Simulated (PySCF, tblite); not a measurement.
# C4H18BrClO4Si, a solvent cluster: infrared bands, NMR shifts, interaction energy, core binding energies and electronic excitations, part 2 of 4

tblite 0.8.0 and PySCF 2.14.0. Atoms count from 0, parts from 1. Earlier steps stand in the parts before.

### 4 NMR shieldings: PBE0/pcSseg-1

Job settings and geometry (Å):

```
{"job": {"kind": "nmr", "xc": "PBE0", "basis": "pcSseg-1"}, "charge": 0, "multiplicity": 1, "parts": [{"atoms": "0-16", "charge": 0, "multiplicity": 1}, {"atoms": "17-19", "charge": 0, "multiplicity": 1}, {"atoms": "20-22", "charge": 0, "multiplicity": 1}, {"atoms": "23-25", "charge": 0, "multiplicity": 1}, {"atoms": "26-28", "charge": 0, "multiplicity": 1}]}
Cl    -4.440099     0.020760     1.806109
C     -3.569174     1.370006     1.024343
C     -2.280636     0.886250     0.381397
C     -1.275589     0.367597     1.408082
C     -0.023058    -0.189096     0.744277
Si     1.165940    -0.912682     2.028280
Br     2.441402    -2.435441     1.026779
H     -4.250171     1.788006     0.283422
H     -3.374063     2.106742     1.804066
H     -2.509233     0.093735    -0.334687
H     -1.845439     1.723411    -0.171538
H     -1.004788     1.177800     2.091431
H     -1.754253    -0.414531     2.000608
H     -0.315098    -0.933066     0.001344
H      0.479339     0.613633     0.197559
H      2.153800     0.106962     2.396375
H      0.634455    -1.527517     3.227079
O     -0.593055    -3.037185     1.608853
H     -1.526679    -3.018014     1.822987
H     -0.532171    -3.173540     0.626031
O     -0.304067    -3.497308    -0.978818
H     -0.370699    -4.477506    -0.970600
H      0.615740    -3.315112    -1.190172
O      0.794128    -5.449068     1.836084
H      0.346088    -4.589177     1.925534
H      1.721945    -5.242246     1.696477
O     -0.269162    -6.141377    -0.536505
H      0.166699    -6.023393     0.337865
H     -1.011375    -6.729401    -0.392433
```

Method: GIAO PBE0/pcSseg-1 NMR shielding, non-relativistic, gas phase.

The program printed:

```text
coarse grid: 106000 points
cycle   1  E = -3786.3768615212  dE = -6.074e-01  |g| = 1.392e+00  |ddm| = 4.441e+00
cycle   2  E = -3786.2235863856  dE =  1.533e-01  |g| = 1.583e+00  |ddm| = 1.750e+00
cycle   3  E = -3786.6479324269  dE = -4.243e-01  |g| = 1.576e-01  |ddm| = 1.103e+00
cycle   4  E = -3786.6516427926  dE = -3.710e-03  |g| = 4.096e-02  |ddm| = 1.230e-01
cycle   5  E = -3786.6518818364  dE = -2.390e-04  |g| = 1.651e-02  |ddm| = 3.848e-02
cycle   6  E = -3786.6519273320  dE = -4.550e-05  |g| = 2.519e-03  |ddm| = 1.164e-02
cycle   7  E = -3786.6519283001  dE = -9.681e-07  |g| = 8.054e-04  |ddm| = 2.681e-03
final grid: 223112 points
cycle   8  E = -3786.6518716041  dE = -5.228e-08  |g| = 1.099e-03  |ddm| = 2.753e-03
cycle   9  E = -3786.6518713924  dE =  2.117e-07  |g| = 1.564e-03  |ddm| = 1.792e-03
cycle  10  E = -3786.6518718308  dE = -4.385e-07  |g| = 1.005e-04  |ddm| = 1.000e-03
cycle  11  E = -3786.6518718331  dE = -2.243e-09  |g| = 1.209e-05  |ddm| = 9.788e-05
cycle  12  E = -3786.6518718331  dE = -2.183e-11  |g| = 6.646e-06  |ddm| = 1.721e-05
converged SCF energy = -3786.6518718331

GIAO shielding tensors (ppm)
atom      isotropic    diamagn.    paramagn.     s11        s22        s33       span
  0 Cl     871.392    1145.149    -273.757    693.313    843.395   1077.467    384.154
  1 C      134.873     244.557    -109.684    104.721    138.703    161.195     56.473
  2 C      145.743     246.134    -100.391    133.404    140.629    163.195     29.791
  3 C      162.134     252.445     -90.311    147.113    164.201    175.088     27.975
  4 C      163.004     256.822     -93.818    144.969    160.212    183.830     38.861
  5 Si     365.121     879.431    -514.310    317.762    365.762    411.838     94.076
  6 Br    2756.089    3129.591    -373.502   2631.256   2736.303   2900.708    269.452
  7 H       27.839      26.800       1.040     21.132     27.333     35.053     13.921
  8 H       28.265      27.581       0.685     22.741     27.530     34.525     11.784
  9 H       30.115      32.286      -2.171     25.952     31.102     33.290      7.338
 10 H       30.003      32.761      -2.758     24.705     29.964     35.340     10.635
 11 H       30.767      33.752      -2.985     25.004     31.510     35.788     10.784
 12 H       29.630      33.624      -3.995     22.949     31.301     34.638     11.689
 13 H       30.469      37.798      -7.329     25.502     29.704     36.199     10.697
 14 H       30.456      36.366      -5.909     25.290     30.785     35.294     10.004
 15 H       26.526      29.445      -2.919     21.199     25.514     32.864     11.664
 16 H       26.416      29.472      -3.056     23.828     24.660     30.762      6.934
 17 O      283.782     391.821    -108.038    267.364    278.121    305.863     38.499
 18 H       30.313      33.491      -3.177     22.126     25.938     42.876     20.750
 19 H       23.073      31.718      -8.645     12.597     13.031     43.590     30.993
 20 O      296.103     393.079     -96.977    268.890    295.982    323.436     54.546
 21 H       24.470      29.882      -5.412     11.866     14.830     46.713     34.848
 22 H       30.438      34.887      -4.449     23.405     27.157     40.750     17.345
 23 O      306.159     388.659     -82.500    272.535    303.873    342.068     69.532
 24 H       26.295      30.399      -4.105     15.007     17.885     45.992     30.985
 25 H       30.354      32.761      -2.407     21.196     28.533     41.334     20.137
 26 O      316.723     392.172     -75.449    277.255    315.040    357.875     80.620
 27 H       24.600      26.432      -1.832     11.083     15.798     46.919     35.836
 28 H       30.687      29.045       1.643     23.350     23.979     44.733     21.383

== part 1 alone, relaxed ==
coarse grid: 65504 points
cycle   1  E = -3481.2112775071  dE = -7.112e-01  |g| = 7.596e-01  |ddm| = 3.670e+00
cycle   2  E = -3481.2119428306  dE = -6.653e-04  |g| = 4.961e-01  |ddm| = 7.833e-01
cycle   3  E = -3481.2511147004  dE = -3.917e-02  |g| = 1.611e-01  |ddm| = 5.257e-01
cycle   4  E = -3481.2574742063  dE = -6.360e-03  |g| = 2.935e-02  |ddm| = 1.600e-01
cycle   5  E = -3481.2576321163  dE = -1.579e-04  |g| = 6.128e-03  |ddm| = 2.856e-02
cycle   6  E = -3481.2576412734  dE = -9.157e-06  |g| = 1.803e-03  |ddm| = 7.322e-03
final grid: 135304 points
cycle   7  E = -3481.2576190280  dE =  4.690e-07  |g| = 2.316e-03  |ddm| = 4.331e-03
cycle   8  E = -3481.2576179867  dE =  1.041e-06  |g| = 3.078e-03  |ddm| = 5.069e-03
cycle   9  E = -3481.2576203268  dE = -2.340e-06  |g| = 1.384e-04  |ddm| = 2.900e-03
cycle  10  E = -3481.2576203309  dE = -4.134e-09  |g| = 1.195e-05  |ddm| = 1.167e-04
cycle  11  E = -3481.2576203310  dE = -3.547e-11  |g| = 2.853e-06  |ddm| = 1.486e-05
converged SCF energy = -3481.2576203310

GIAO shielding tensors (ppm)
atom      isotropic    diamagn.    paramagn.     s11        s22        s33       span
  0 Cl     869.037    1146.029    -276.992    694.147    835.927   1077.036    382.888
  1 C      134.929     245.111    -110.182    105.863    138.218    160.706     54.842
  2 C      145.678     246.802    -101.124    130.993    142.166    163.874     32.881
  3 C      162.409     250.743     -88.334    145.749    167.200    174.279     28.529
  4 C      164.481     251.920     -87.439    144.898    156.715    191.829     46.932
  5 Si     362.773     876.106    -513.334    317.605    365.823    404.889     87.284
  6 Br    2781.293    3123.246    -341.953   2647.584   2797.660   2898.634    251.050
  7 H       27.836      27.356       0.480     21.223     27.545     34.740     13.517
  8 H       28.256      28.690      -0.434     22.874     27.718     34.176     11.302
  9 H       30.063      30.932      -0.869     25.597     30.645     33.946      8.350
 10 H       30.045      31.367      -1.322     24.859     30.185     35.090     10.231
 11 H       30.793      33.432      -2.639     24.989     32.233     35.157     10.168
 12 H       29.700      32.236      -2.536     22.720     31.111     35.269     12.549
 13 H       30.541      31.475      -0.934     25.098     31.923     34.602      9.504
 14 H       30.527      31.565      -1.038     25.024     31.748     34.810      9.786
 15 H       26.517      27.484      -0.967     21.453     26.160     31.938     10.485
 16 H       26.471      27.348      -0.877     21.450     26.083     31.881     10.432

== part 2 alone, relaxed ==
coarse grid: 2328 points
cycle   1  E = -76.2434187179  dE = -2.829e-03  |g| = 6.485e-01  |ddm| = 1.204e+00
cycle   2  E = -76.1930646110  dE =  5.035e-02  |g| = 8.513e-01  |ddm| = 7.416e-01
cycle   3  E = -76.3169813788  dE = -1.239e-01  |g| = 2.341e-02  |ddm| = 4.312e-01
cycle   4  E = -76.3170709216  dE = -8.954e-05  |g| = 2.852e-03  |ddm| = 1.038e-02
cycle   5  E = -76.3170720799  dE = -1.158e-06  |g| = 3.159e-04  |ddm| = 1.258e-03
final grid: 21952 points
cycle   6  E = -76.3318731849  dE = -7.151e-06  |g| = 2.964e-03  |ddm| = 6.088e-03
cycle   7  E = -76.3318722519  dE =  9.330e-07  |g| = 3.762e-03  |ddm| = 3.072e-03
cycle   8  E = -76.3318745165  dE = -2.265e-06  |g| = 9.245e-05  |ddm| = 1.755e-03
cycle   9  E = -76.3318745181  dE = -1.556e-09  |g| = 5.261e-06  |ddm| = 5.411e-05
cycle  10  E = -76.3318745181  dE = -6.068e-12  |g| = 7.019e-07  |ddm| = 3.896e-06
converged SCF energy = -76.3318745181

GIAO shielding tensors (ppm)
atom      isotropic    diamagn.    paramagn.     s11        s22        s33       span
  0 O      336.089     384.128     -48.039    311.414    340.234    356.620     45.206
  1 H       30.860      30.793       0.067     23.646     25.079     43.856     20.210
  2 H       30.860      30.793       0.067     23.646     25.079     43.856     20.210
```

Run time: 2.5 min. Hardware: 1 thread of Arm Neoverse V2, shared host; peak memory 1.7 GiB.

Shifts follow as δ = σ(reference) − σ, with reference shieldings (ppm) from runs at the same level and on the same kind of geometry: $^{1}$H TMS 31.72, $^{13}$C TMS 186.9, $^{29}$Si TMS 349.2, $^{17}$O H2O 336.1, $^{35}$Cl HCl 950, $^{79}$Br HBr 2622. The references are single molecules in the gas phase, so shifts against H2O, NH3, PH3, H3PO4 or CFCl3 are not on the usual liquid scales and can be off by tens of ppm.

| atoms | environment | σ (ppm) | δ (ppm) |
| --- | --- | --- | --- |
| C1 | carbon bonded to C, Cl, 2 H | 134.9 | 52.1 |
| C2 | carbon bonded to 2 C, 2 H | 145.7 | 41.2 |
| C3 | carbon bonded to 2 C, 2 H | 162.1 | 24.8 |
| C4 | carbon bonded to C, Si, 2 H | 163.0 | 23.9 |
| H19 | hydrogen on an oxygen | 23.07 | 8.64 |
| H21 | hydrogen on an oxygen | 24.47 | 7.25 |
| H27 | hydrogen on an oxygen | 24.60 | 7.12 |
| H24 | hydrogen on an oxygen | 26.29 | 5.42 |
| H16 | hydrogen on a silicon bonded to C, Br | 26.42 | 5.30 |
| H15 | hydrogen on a silicon bonded to C, Br | 26.53 | 5.19 |
| H7 | hydrogen on a carbon bonded to C, Cl | 27.84 | 3.88 |
| H8 | hydrogen on a carbon bonded to C, Cl | 28.27 | 3.45 |
| H12 | hydrogen on a carbon bonded to 2 C | 29.63 | 2.09 |
| H10 | hydrogen on a carbon bonded to 2 C | 30.00 | 1.71 |
| H9 | hydrogen on a carbon bonded to 2 C | 30.11 | 1.60 |
| H18 | hydrogen on an oxygen | 30.31 | 1.40 |
| H25 | hydrogen on an oxygen | 30.35 | 1.36 |
| H22 | hydrogen on an oxygen | 30.44 | 1.28 |
| H14 | hydrogen on a carbon bonded to C, Si | 30.46 | 1.26 |
| H13 | hydrogen on a carbon bonded to C, Si | 30.47 | 1.25 |
| H28 | hydrogen on an oxygen | 30.69 | 1.03 |
| H11 | hydrogen on a carbon bonded to 2 C | 30.77 | 0.95 |
| Cl0 | chlorine bonded to C | 871 | 78 |
| Si5 | silicon bonded to C, Br, 2 H | 365.1 | -16.0 |
| Br6 | bromine bonded to Si | 2756 | -134 |
| O17 | oxygen bonded to 2 H | 283.8 | 52.3 |
| O20 | oxygen bonded to 2 H | 296.1 | 40.0 |
| O23 | oxygen bonded to 2 H | 306.2 | 29.9 |
| O26 | oxygen bonded to 2 H | 316.7 | 19.4 |

The run also stored atomic charges by several schemes (e):

| atoms | Mulliken | IAO | Hirshfeld | ESP fit |
| --- | --- | --- | --- | --- |
| Cl0 | -0.18 | -0.13 | -0.07 | -0.16 |
| C1 | -0.18 | -0.23 | -0.03 | -0.30 |
| C2 | -0.23 | -0.25 | -0.07 | -0.10 |
| C3 | -0.28 | -0.24 | -0.07 | 0.09 |
| C4 | -0.53 | -0.53 | -0.16 | -0.31 |
| Si5 | 0.80 | 0.75 | 0.32 | 0.22 |
| Br6 | -0.45 | -0.30 | -0.09 | -0.22 |
| O17 | -0.50 | -0.70 | -0.24 | -0.64 |
| O20 | -0.48 | -0.69 | -0.27 | -0.87 |
| O23 | -0.48 | -0.69 | -0.28 | -0.83 |
| O26 | -0.49 | -0.70 | -0.29 | -0.89 |

Mayer bond orders: Cl0–C1 0.97, C1–C2 1.04, C2–C3 1.03, C3–C4 1.05, C4–Si5 0.91, Si5–Br6 0.81.

Against the parts alone, each relaxed by itself:

| atom | σ alone (ppm) | σ in the cluster | shift on binding (ppm) |
| --- | --- | --- | --- |
| O17 | 336.09 | 283.78 | +52.31 |
| O20 | 336.09 | 296.10 | +39.99 |
| O23 | 336.09 | 306.16 | +29.93 |
| Br6 | 2781.29 | 2756.09 | +25.20 |
| O26 | 336.09 | 316.72 | +19.37 |
| H19 | 30.86 | 23.07 | +7.79 |
| H21 | 30.86 | 24.47 | +6.39 |
| H27 | 30.86 | 24.60 | +6.26 |
| H24 | 30.86 | 26.29 | +4.57 |

[end of part 2 of 4]
